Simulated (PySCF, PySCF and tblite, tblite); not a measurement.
# C₅H₆F₃N: a scan of pyramidal angle

Aim: follow energy and NMR parameters of C₅H₆F₃N (`C=C[C@@H]1N[C@H]1C(F)(F)F`) along pyramidal angle.

Programs: PySCF 2.14.0 with density-fitted response routines of our own, and tblite 0.8.0. All values are computed, except where a source is named. Atoms count from 0 throughout.

## (1) The starting structure

15 atoms, charge 0, multiplicity 1; geometry from: force field or distance geometry start.

Bonds of the start (Å): C0–C1 1.35, C0–H10 1.09, C0–H9 1.07, C1–C2 1.46, C1–H11 1.08, C2–C4 1.50, C2–H12 1.08, C2–N3 1.48, C4–C5 1.49, C4–H14 1.07, C5–F6 1.35, C5–F7 1.36, C5–F8 1.35, N3–C4 1.49, N3–H13 1.02.

## (2) GFN2-xTB relaxation, start minimum

What the job is given:

```
{"job": {"xc": "GFN2-xTB", "basis": "xTB", "kind": "relax"}, "charge": 0, "multiplicity": 1}
C     -1.192000    -0.562700     2.129200
C     -1.423600     0.138500     0.995400
C     -0.378600     0.630100     0.101400
N     -0.729800     0.686500    -1.331500
C      0.254700    -0.325500    -0.864300
C      1.711600    -0.226800    -1.141500
F      2.428200    -0.725800    -0.108100
F      2.106000     1.065700    -1.315400
F      2.057400    -0.920000    -2.250300
H     -0.201400    -0.813200     2.462200
H     -2.033600    -0.891900     2.745300
H     -2.454500     0.354200     0.737800
H      0.184300     1.476600     0.480100
H     -0.253000     1.467300    -1.777000
H     -0.080000    -1.344900    -0.885100
```

The run is started by

```bash
$ OMP_NUM_THREADS=1 python ens_run.py task.json out
```

One launch serves the whole session.

What it wrote:

```text
step      E/eV     max force
  0    -838.76078    2.520
  1    -838.84706    1.868
  2    -838.88574    0.477
  3    -838.89516    0.283
  4    -838.90269    0.250
  5    -838.91028    0.199
  6    -838.91595    0.169
  7    -838.92025    0.210
  8    -838.92319    0.152
  9    -838.92495    0.111
 10    -838.92614    0.082
 11    -838.92718    0.113
 12    -838.92806    0.101
 13    -838.92875    0.066
 14    -838.92930    0.056
 15    -838.92980    0.073
 16    -838.93023    0.071
 17    -838.93056    0.042
 18    -838.93081    0.037
 19    -838.93105    0.038
 20    -838.93133    0.044
 21    -838.93164    0.050
 22    -838.93197    0.049
 23    -838.93232    0.048
 24    -838.93266    0.063
 25    -838.93299    0.053
 26    -838.93330    0.055
 27    -838.93361    0.058
 28    -838.93396    0.058
 29    -838.93439    0.062
 30    -838.93491    0.064
 31    -838.93556    0.082
 32    -838.93635    0.089
 33    -838.93727    0.101
 34    -838.93831    0.096
 35    -838.93956    0.105
 36    -838.94112    0.101
 37    -838.94305    0.128
 38    -838.94537    0.170
 39    -838.94797    0.152
 40    -838.95066    0.171
 41    -838.95325    0.151
 42    -838.95542    0.136
 43    -838.93634    0.784
 44    -838.95774    0.111
 45    -838.95904    0.107
 46    -838.96211    0.356
 47    -838.96688    0.097
 48    -838.97013    0.108
 49    -838.97671    0.404
 50    -838.98356    0.142
 51    -838.98816    0.159
 52    -838.99378    0.330
 53    -838.99846    0.140
 54    -839.00183    0.119
 55    -839.00585    0.126
 56    -839.00780    0.125
 57    -839.01073    0.083
 58    -839.01203    0.081
 59    -839.01266    0.067
 60    -839.01298    0.043
 61    -839.01321    0.052
 62    -839.01334    0.044
 63    -839.01342    0.023
 64    -839.01348    0.020
 65    -839.01353    0.024
 66    -839.01364    0.032
 67    -839.01377    0.031
 68    -839.01391    0.026
 69    -839.01411    0.036
 70    -839.01442    0.057
 71    -839.01486    0.074
 72    -839.01534    0.056
 73    -839.01572    0.043
 74    -839.01593    0.029
 75    -839.01609    0.039
 76    -839.01626    0.037
 77    -839.01641    0.026
 78    -839.01654    0.031
 79    -839.01668    0.034
 80    -839.01686    0.034
 81    -839.01707    0.031
 82    -839.01727    0.028
 83    -839.01743    0.031
 84    -839.01759    0.035
 85    -839.01775    0.033
 86    -839.01791    0.034
 87    -839.01808    0.032
 88    -839.01825    0.047
 89    -839.01839    0.036
 90    -839.01846    0.023
 91    -839.01852    0.022
 92    -839.01857    0.019
 93    -839.01866    0.031
 94    -839.01877    0.036
 95    -839.01893    0.032
 96    -839.01907    0.029
 97    -839.01920    0.028
 98    -839.01931    0.024
 99    -839.01943    0.028
100    -839.01954    0.027
101    -839.01964    0.028
102    -839.01974    0.039
103    -839.01984    0.030
104    -839.01993    0.028
105    -839.02000    0.021
106    -839.02005    0.021
107    -839.02010    0.021
108    -839.02014    0.017
109    -839.02017    0.011
110    -839.02019    0.008
111    -839.02021    0.008
112    -839.02023    0.009
113    -839.02024    0.011
114    -839.02025    0.013
115    -839.02027    0.014
116    -839.02029    0.013
117    -839.02031    0.012
118    -839.02032    0.009
119    -839.02033    0.008
120    -839.02034    0.008
121    -839.02035    0.010
122    -839.02036    0.008
123    -839.02036    0.005
124    -839.02037    0.005
125    -839.02037    0.004
126    -839.02037    0.003
```

Hardware: 1 thread of Intel Xeon 6975P-C, shared host.

Gain 0.260 eV; displacement 0.56 Å root mean square.

## (3) Relaxed scan, pyramidal angle

What the job is given:

```
{"job": {"xc": "GFN2-xTB", "basis": "xTB", "coordinate": [["t", [13, 2, 4, 3], 0.3333333333333333], ["t", [2, 4, 13, 3], 0.3333333333333333], ["t", [4, 13, 2, 3], 0.3333333333333333]], "kind": "drive"}, "charge": 0, "multiplicity": 1}
C     -1.394607    -0.186972     2.319781
C     -1.367118    -0.210765     0.999106
C     -0.285346     0.392070     0.199106
N     -0.619839     0.821847    -1.142336
C      0.233450    -0.325079    -1.005518
C      1.703291    -0.226933    -1.321904
F      2.444881    -1.024026    -0.534293
F      2.178450     1.019150    -1.162946
F      1.978468    -0.583910    -2.585835
H     -0.614005     0.282071     2.895784
H     -2.196466    -0.637816     2.876768
H     -2.152510    -0.675875     0.422086
H      0.438863     0.970174     0.769487
H     -0.154663     1.669571    -1.450595
H     -0.197263    -1.275517    -1.300605
```

What it wrote:

```text
point  coordinate     E/eV
  0    -49.900     -839.02034
  1    -37.700     -838.83050
  2    -18.800     -838.52938
  3     -0.100     -838.43448
  4     18.600     -838.50848
  5     37.600     -838.79195
  6     50.000     -838.98548
  7     56.900     -838.81461
```

The highest point is number 3, 13.5 kcal/mol above the first.

## (4) Relaxed scan, pyramidal angle

job is that of step 3.

What it wrote:

```text
point  coordinate     E/eV
  0    -56.800     -838.84402
```

Hardware: 1 thread of Intel Xeon 6975P-C, shared host.

## (5) Shieldings, coordinate held at 56.9: revPBE/pcSseg-1

What the job is given:

```
{"job": {"kind": "nmr", "xc": "revPBE", "basis": "pcSseg-1", "every": 1, "pop": false}, "charge": 0, "multiplicity": 1}
C     -1.430718    -0.090463     2.262057
C     -1.306273    -0.106031     0.946218
C     -0.136930     0.429579     0.230123
N     -0.307244     1.115540    -1.065866
C      0.329129    -0.202987    -1.013359
C      1.808016    -0.248166    -1.304655
F      2.368969    -1.349475    -0.766330
F      2.481644     0.796722    -0.824182
F      2.060860    -0.310394    -2.620710
H     -0.664476     0.320187     2.897221
H     -2.299932    -0.491340     2.752646
H     -2.086831    -0.525073     0.321989
H      0.622698     0.881642     0.859930
H     -1.268771     0.850409    -1.297126
H     -0.176619    -1.069858    -1.427887
```

What it wrote:

```text
coarse grid: 13472 points
cycle   1  E = -547.9027041462  dE =  1.322e+00  |g| = 9.412e-01  |ddm| = 3.562e+00
cycle   2  E = -547.5562941284  dE =  3.464e-01  |g| = 1.752e+00  |ddm| = 1.730e+00
cycle   3  E = -548.0546056176  dE = -4.983e-01  |g| = 1.580e-01  |ddm| = 1.154e+00
cycle   4  E = -548.0594583250  dE = -4.853e-03  |g| = 7.539e-02  |ddm| = 1.992e-01
cycle   5  E = -548.0605220214  dE = -1.064e-03  |g| = 3.703e-02  |ddm| = 8.822e-02
cycle   6  E = -548.0608527599  dE = -3.307e-04  |g| = 8.617e-03  |ddm| = 3.454e-02
cycle   7  E = -548.0608700964  dE = -1.734e-05  |g| = 2.927e-03  |ddm| = 8.548e-03
cycle   8  E = -548.0608718434  dE = -1.747e-06  |g| = 7.424e-04  |ddm| = 2.730e-03
final grid: 134080 points
cycle   9  E = -548.1542703531  dE = -9.424e-05  |g| = 1.189e-02  |ddm| = 5.320e-02
cycle  10  E = -548.1542291583  dE =  4.119e-05  |g| = 1.812e-02  |ddm| = 2.696e-02
cycle  11  E = -548.1543037655  dE = -7.461e-05  |g| = 3.284e-03  |ddm| = 1.750e-02
cycle  12  E = -548.1543058981  dE = -2.133e-06  |g| = 9.343e-04  |ddm| = 3.299e-03
cycle  13  E = -548.1543061139  dE = -2.158e-07  |g| = 3.075e-04  |ddm| = 9.558e-04
cycle  14  E = -548.1543061333  dE = -1.933e-08  |g| = 7.296e-05  |ddm| = 2.648e-04
cycle  15  E = -548.1543061343  dE = -1.025e-09  |g| = 2.746e-05  |ddm| = 8.238e-05
cycle  16  E = -548.1543061344  dE = -1.344e-10  |g| = 9.637e-06  |ddm| = 2.775e-05
converged SCF energy = -548.1543061344

GIAO shielding tensors (ppm)
atom      isotropic    diamagn.    paramagn.     s11        s22        s33       span
  0 C       61.146     252.499    -191.353    -50.581     73.929    160.090    210.671
  1 C       39.718     253.965    -214.247    -68.031     58.978    128.206    196.237
  2 C      139.660     250.522    -110.862    102.496    131.361    185.123     82.627
  3 N      213.772     317.231    -103.459    138.783    228.195    274.339    135.556
  4 C      139.929     256.131    -116.203    107.824    128.773    183.190     75.366
  5 C       45.687     241.596    -195.909     41.371     46.942     48.749      7.379
  6 F      235.821     473.458    -237.638    146.173    230.874    330.415    184.242
  7 F      259.286     474.603    -215.317    176.759    267.939    333.159    156.400
  8 F      239.671     469.312    -229.641    152.078    237.702    329.234    177.156
  9 H       25.922      31.549      -5.628     21.999     25.472     30.293      8.294
 10 H       26.273      28.429      -2.156     22.929     25.653     30.238      7.309
 11 H       26.503      32.089      -5.586     23.910     25.176     30.424      6.514
 12 H       29.360      33.159      -3.799     23.168     29.896     35.015     11.847
 13 H       32.142      32.430      -0.288     25.231     26.582     44.615     19.384
 14 H       29.596      32.905      -3.309     23.681     29.292     35.815     12.134
```

Run time: 26 s. Hardware: 1 thread of Intel Xeon 6975P-C, shared host; peak memory 0.67 GiB.

Key values: HOMO -6.27 eV, LUMO -1.29 eV; dipole 3.17 D.

## (6) Shieldings, coordinate held at -0.1: revPBE/pcSseg-1

What the job is given:

```
{"job": {"kind": "nmr", "xc": "revPBE", "basis": "pcSseg-1", "every": 1, "pop": false}, "charge": 0, "multiplicity": 1}
C     -1.403680    -0.190784     2.312840
C     -1.339700    -0.167901     0.993270
C     -0.216104     0.425969     0.236784
N     -0.430415     0.926943    -1.059535
C      0.276163    -0.270936    -1.017351
C      1.765191    -0.261164    -1.310768
F      2.438350    -1.126884    -0.531908
F      2.323300     0.940597    -1.125286
F      2.028496    -0.619364    -2.580350
H     -0.621857     0.228095     2.924428
H     -2.235867    -0.630400     2.834226
H     -2.129756    -0.586909     0.385764
H      0.537901     0.917439     0.855515
H     -0.808354     1.630111    -1.642874
H     -0.184020    -1.203348    -1.349067
```

What it wrote:

```text
coarse grid: 13472 points
cycle   1  E = -547.8739045492  dE =  1.406e+00  |g| = 9.578e-01  |ddm| = 3.586e+00
cycle   2  E = -547.5050265923  dE =  3.689e-01  |g| = 1.796e+00  |ddm| = 1.695e+00
cycle   3  E = -548.0322181423  dE = -5.272e-01  |g| = 1.498e-01  |ddm| = 1.148e+00
cycle   4  E = -548.0369590686  dE = -4.741e-03  |g| = 6.085e-02  |ddm| = 1.932e-01
cycle   5  E = -548.0376558801  dE = -6.968e-04  |g| = 2.502e-02  |ddm| = 6.312e-02
cycle   6  E = -548.0377868097  dE = -1.309e-04  |g| = 9.041e-03  |ddm| = 2.522e-02
cycle   7  E = -548.0378072329  dE = -2.042e-05  |g| = 2.589e-03  |ddm| = 8.424e-03
cycle   8  E = -548.0378086405  dE = -1.408e-06  |g| = 6.964e-04  |ddm| = 2.625e-03
final grid: 134080 points
cycle   9  E = -548.1323469703  dE = -9.525e-05  |g| = 1.190e-02  |ddm| = 5.218e-02
cycle  10  E = -548.1323011745  dE =  4.580e-05  |g| = 1.871e-02  |ddm| = 2.869e-02
cycle  11  E = -548.1323796897  dE = -7.852e-05  |g| = 3.430e-03  |ddm| = 1.862e-02
cycle  12  E = -548.1323821752  dE = -2.485e-06  |g| = 9.855e-04  |ddm| = 3.532e-03
cycle  13  E = -548.1323824199  dE = -2.447e-07  |g| = 3.026e-04  |ddm| = 9.799e-04
cycle  14  E = -548.1323824378  dE = -1.787e-08  |g| = 6.443e-05  |ddm| = 2.648e-04
cycle  15  E = -548.1323824386  dE = -8.180e-10  |g| = 2.134e-05  |ddm| = 8.096e-05
converged SCF energy = -548.1323824386

GIAO shielding tensors (ppm)
atom      isotropic    diamagn.    paramagn.     s11        s22        s33       span
  0 C       62.223     252.920    -190.697    -51.823     75.683    162.809    214.632
  1 C       36.219     250.834    -214.616    -72.760     50.267    131.149    203.909
  2 C      141.525     247.693    -106.168     98.689    121.433    204.454    105.765
  3 N      219.531     323.737    -104.205    120.688    218.336    319.570    198.882
  4 C      142.767     252.702    -109.936    104.207    122.993    201.100     96.894
  5 C       45.083     243.019    -197.936     42.260     45.383     47.605      5.345
  6 F      240.915     473.889    -232.975    149.162    244.544    329.038    179.876
  7 F      259.434     474.231    -214.797    173.174    268.432    336.695    163.520
  8 F      238.977     469.770    -230.794    151.355    235.303    330.271    178.916
  9 H       25.952      31.602      -5.650     21.989     25.660     30.208      8.219
 10 H       26.245      28.204      -1.959     22.953     25.717     30.065      7.112
 11 H       26.110      31.037      -4.927     23.376     24.936     30.018      6.642
 12 H       28.735      32.417      -3.682     22.239     29.330     34.636     12.397
 13 H       27.073      34.512      -7.439     22.524     24.517     34.179     11.655
 14 H       29.124      31.239      -2.115     22.548     28.454     36.371     13.824
```

It took 24 s on 1 thread of Intel Xeon 6975P-C, shared host; peak memory 0.69 GiB.

This run: HOMO -5.49 eV, LUMO -1.04 eV; dipole 2.33 D.

## (7) Shieldings, coordinate held at -56.8: revPBE/pcSseg-1

What the job is given:

```
{"job": {"kind": "nmr", "xc": "revPBE", "basis": "pcSseg-1", "every": 1, "pop": false}, "charge": 0, "multiplicity": 1}
C     -1.413209    -0.149645     2.315147
C     -1.351379    -0.241353     0.998676
C     -0.288990     0.385581     0.190231
N     -0.653612     0.829156    -1.175162
C      0.231192    -0.319570    -0.991687
C      1.689531    -0.217801    -1.350075
F      2.436026    -1.075377    -0.635316
F      2.190144     1.008234    -1.121869
F      1.924840    -0.493596    -2.640587
H     -0.675778     0.394814     2.881105
H     -2.199708    -0.619131     2.878145
H     -2.095390    -0.781539     0.432253
H      0.399205     1.008678     0.754531
H      0.019709     1.587621    -1.311719
H     -0.189374    -1.283683    -1.258534
```

What it wrote:

```text
coarse grid: 13472 points
cycle   1  E = -547.8996463482  dE =  1.322e+00  |g| = 9.505e-01  |ddm| = 3.553e+00
cycle   2  E = -547.5339985099  dE =  3.656e-01  |g| = 1.788e+00  |ddm| = 1.705e+00
cycle   3  E = -548.0559047860  dE = -5.219e-01  |g| = 1.465e-01  |ddm| = 1.141e+00
cycle   4  E = -548.0600404356  dE = -4.136e-03  |g| = 6.988e-02  |ddm| = 1.787e-01
cycle   5  E = -548.0610157370  dE = -9.753e-04  |g| = 2.629e-02  |ddm| = 7.545e-02
cycle   6  E = -548.0611540701  dE = -1.383e-04  |g| = 9.519e-03  |ddm| = 2.540e-02
cycle   7  E = -548.0611753171  dE = -2.125e-05  |g| = 3.113e-03  |ddm| = 8.909e-03
cycle   8  E = -548.0611775046  dE = -2.187e-06  |g| = 8.230e-04  |ddm| = 2.886e-03
final grid: 134080 points
cycle   9  E = -548.1550750046  dE = -1.050e-04  |g| = 1.127e-02  |ddm| = 5.214e-02
cycle  10  E = -548.1550375119  dE =  3.749e-05  |g| = 1.706e-02  |ddm| = 2.545e-02
cycle  11  E = -548.1551045767  dE = -6.706e-05  |g| = 3.578e-03  |ddm| = 1.693e-02
cycle  12  E = -548.1551072481  dE = -2.671e-06  |g| = 9.908e-04  |ddm| = 3.510e-03
cycle  13  E = -548.1551074961  dE = -2.480e-07  |g| = 2.890e-04  |ddm| = 9.389e-04
cycle  14  E = -548.1551075111  dE = -1.499e-08  |g| = 5.987e-05  |ddm| = 2.215e-04
cycle  15  E = -548.1551075118  dE = -6.850e-10  |g| = 1.979e-05  |ddm| = 6.881e-05
converged SCF energy = -548.1551075118

GIAO shielding tensors (ppm)
atom      isotropic    diamagn.    paramagn.     s11        s22        s33       span
  0 C       62.767     252.984    -190.217    -48.267     76.705    159.864    208.131
  1 C       38.527     250.583    -212.056    -71.948     50.002    137.526    209.474
  2 C      139.872     251.041    -111.169    100.838    129.721    189.058     88.220
  3 N      218.831     317.986     -99.155    155.632    224.797    276.063    120.431
  4 C      140.421     255.095    -114.674    110.059    130.464    180.741     70.683
  5 C       44.712     243.652    -198.940     38.864     47.309     47.962      9.098
  6 F      237.429     473.948    -236.520    145.905    238.696    327.685    181.780
  7 F      264.773     476.103    -211.331    175.833    276.899    341.586    165.753
  8 F      237.785     469.548    -231.763    150.513    236.988    325.854    175.341
  9 H       26.089      31.887      -5.798     22.142     25.694     30.430      8.288
 10 H       26.281      28.236      -1.954     23.124     25.561     30.158      7.034
 11 H       26.182      30.934      -4.753     23.518     24.486     30.541      7.023
 12 H       29.267      34.370      -5.102     23.399     30.264     34.139     10.741
 13 H       31.384      32.675      -1.291     24.129     27.599     42.425     18.296
 14 H       29.830      31.715      -1.885     23.659     28.855     36.977     13.318
```

Wall time 24 s (1 thread of Intel Xeon 6975P-C, shared host); peak memory 0.7 GiB.

Key values: HOMO -6.35 eV, LUMO -1.08 eV; dipole 1.35 D.

## (8) Shieldings, coordinate held at 37.6: revPBE/pcSseg-1

What the job is given:

```
{"job": {"kind": "nmr", "xc": "revPBE", "basis": "pcSseg-1", "every": 1, "pop": false}, "charge": 0, "multiplicity": 1}
C     -1.404759    -0.165449     2.289454
C     -1.325626    -0.129934     0.970545
C     -0.186833     0.460610     0.240723
N     -0.326650     1.011900    -1.061607
C      0.314448    -0.241206    -1.004426
C      1.793930    -0.263939    -1.305022
F      2.408963    -1.262322    -0.643166
F      2.423236     0.863018    -0.969597
F      2.039888    -0.477449    -2.609142
H     -0.620974     0.232174     2.911866
H     -2.251585    -0.592927     2.796221
H     -2.119913    -0.531822     0.354687
H      0.549730     0.963708     0.861162
H     -1.124924     1.321178    -1.583109
H     -0.173888    -1.162489    -1.323425
```

What it wrote:

```text
coarse grid: 13472 points
cycle   1  E = -547.8894432302  dE =  1.374e+00  |g| = 9.510e-01  |ddm| = 3.578e+00
cycle   2  E = -547.5329844982  dE =  3.565e-01  |g| = 1.771e+00  |ddm| = 1.783e+00
cycle   3  E = -548.0452796455  dE = -5.123e-01  |g| = 1.578e-01  |ddm| = 1.183e+00
cycle   4  E = -548.0502882009  dE = -5.009e-03  |g| = 6.989e-02  |ddm| = 2.039e-01
cycle   5  E = -548.0511455711  dE = -8.574e-04  |g| = 3.593e-02  |ddm| = 8.124e-02
cycle   6  E = -548.0514616209  dE = -3.160e-04  |g| = 8.727e-03  |ddm| = 3.451e-02
cycle   7  E = -548.0514801997  dE = -1.858e-05  |g| = 2.396e-03  |ddm| = 8.373e-03
cycle   8  E = -548.0514813489  dE = -1.149e-06  |g| = 6.409e-04  |ddm| = 2.368e-03
final grid: 134080 points
cycle   9  E = -548.1460920358  dE = -1.006e-04  |g| = 1.201e-02  |ddm| = 5.364e-02
cycle  10  E = -548.1460463689  dE =  4.567e-05  |g| = 1.895e-02  |ddm| = 2.831e-02
cycle  11  E = -548.1461255969  dE = -7.923e-05  |g| = 3.164e-03  |ddm| = 1.826e-02
cycle  12  E = -548.1461275674  dE = -1.970e-06  |g| = 9.775e-04  |ddm| = 3.267e-03
cycle  13  E = -548.1461278077  dE = -2.404e-07  |g| = 3.247e-04  |ddm| = 1.024e-03
cycle  14  E = -548.1461278297  dE = -2.191e-08  |g| = 6.773e-05  |ddm| = 2.776e-04
cycle  15  E = -548.1461278305  dE = -8.538e-10  |g| = 2.377e-05  |ddm| = 8.078e-05
converged SCF energy = -548.1461278305

GIAO shielding tensors (ppm)
atom      isotropic    diamagn.    paramagn.     s11        s22        s33       span
  0 C       62.184     252.782    -190.599    -50.760     75.477    161.836    212.596
  1 C       39.537     252.189    -212.651    -69.530     54.111    134.031    203.562
  2 C      141.421     248.588    -107.167    101.084    123.486    199.693     98.609
  3 N      212.902     321.170    -108.268    125.984    233.815    278.906    152.922
  4 C      144.186     254.160    -109.973    106.608    125.522    200.428     93.820
  5 C       45.872     242.158    -196.286     42.919     46.624     48.074      5.155
  6 F      240.246     473.510    -233.265    149.823    240.304    330.609    180.786
  7 F      259.211     473.924    -214.714    175.524    267.067    335.041    159.517
  8 F      240.380     469.560    -229.179    152.555    237.336    331.250    178.696
  9 H       25.945      31.570      -5.626     22.000     25.574     30.259      8.259
 10 H       26.278      28.391      -2.113     22.925     25.725     30.186      7.260
 11 H       26.258      31.596      -5.338     23.625     25.017     30.133      6.509
 12 H       29.021      32.540      -3.519     22.343     29.436     35.285     12.942
 13 H       29.020      33.590      -4.570     23.471     25.107     38.484     15.013
 14 H       29.330      32.046      -2.717     23.234     28.739     36.017     12.783
```

Wall time 24 s (1 thread of Intel Xeon 6975P-C, shared host); peak memory 0.7 GiB.

Key values: HOMO -5.71 eV, LUMO -1.14 eV; dipole 2.97 D.

(Continued in part 2 of 4.)
